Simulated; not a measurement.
# CuMo2: a trial structure relaxed, part 4 of 4

Aim: relax CuMo2 from this start, cadmium chloride type (R-3m, No. 166), and see where it ends.

DFT PBE, scalar-relativistic, plane waves, PAW. The steps go on from the part before.

### Step 5. Variant: mp_grid.shift [0.5, 0.5, 0.5]

input.yaml

```yaml
crystal:
  lattice:
    - [1.5076042425, 0.8704157152, 6.0094300391]
    - [-1.5076042425, 0.8704157152, 6.0094300391]
    - [0.0, -1.7408314305, 6.0094300391]
  atoms:
    - { symbol: Cu, position: [0.0, 0.0, 0.0] }
    - { symbol: Mo, position: [0.7832961764, 0.7832961764, 0.7832961764] }
    - { symbol: Mo, position: [0.2167038236, 0.2167038236, 0.2167038236] }
basis:
  ecutwfc: 420
kpoints:
  mp_grid: { grid: [18, 18, 18], shift: [0.5, 0.5, 0.5] }
hamiltonian:
  xc: pbe
scf:
  occupations: { method: gaussian, width: 0.1 }
output:
  forces: true
  eigenvalues: true
  stress: true
```

Command:

```
$ dft run input.yaml --threads 1 --pin off --max-ram 2560MiB --backend cpu --events-out ev --progress --plain --runs-dir out
```

Log (excerpt; [...] marks lines left out):

```text
Warning: RAYON_NUM_THREADS=1 ignored (pool sized by the plan → 1); use --threads N
[...]
Pseudopotentials: kind: paw
Pseudopotential: Cu, paw, valence charge 19, recommended cutoff 420 eV (normal), Cu.paw
Pseudopotential: Mo, paw, valence charge 14, recommended cutoff 420 eV (normal), Mo.paw
Functional definition: PBE
[...]
Crystal: 3 atoms, lattice volume = 47.315 Å³
[...]
Fermi energy:    17.657135 eV
[...]
--- Forces (eV/Å), atoms counted from 1 ---
  atom   1  Cu     0.00000000     0.00000000    -0.00000000
  atom   2  Mo    -0.00000000     0.00000000    -0.00055384
  atom   3  Mo     0.00000000    -0.00000000     0.00055384
[...]
--- Stress (GPa, compression-positive) ---
       -0.002823       0.000000       0.000000
        0.000000      -0.002823      -0.000000
        0.000000      -0.000000       0.013034
  P = ⅓ Tr σ = 0.0025 GPa (0.025 kbar)
--- Band table (eV; the first three rows and the last of 570) ---
[...]
```

It took 40 s on 1 thread of Arm Neoverse V2, shared host; peak memory 0.77 GiB.

```tsv
run	ending	energy change	pressure (GPa)	gap (eV)	force (eV/Å)	cycles	time
step 4	converged	0	0.0	0.00	0.00	-	4.7 min
variant	converged	0.0 meV/atom	0.0	0.00	0.00	8	40 s
```

Changing the k-point mesh leaves the energy as it was (0.0 meV/atom).

### Step 6. Results

This closing draws on all 4 parts. Changes of volume or cell count from the first structure of part 1.

Formation energies count from the elements, computed with the same settings in runs not shown here.

| quantity | value |
| --- | --- |
| cell (conventional) | a = 3.015 Å, b = 3.015 Å, c = 18.028 Å, α = 90.00°, β = 90.00°, γ = 120.00° |
| space group | R-3m (No. 166) |
| volume | 15.77 Å³/atom |
| gap on the mesh | none (metal) |
| formation energy from the elements | +0.470 eV/atom |

In words: The space group stayed R-3m, and from the first guess the volume went from 14.56 to 15.77 Å³/atom. The formation energy of +0.47 eV/atom is positive, so the elements lie lower than this structure; another structure of the compound can lie lower.
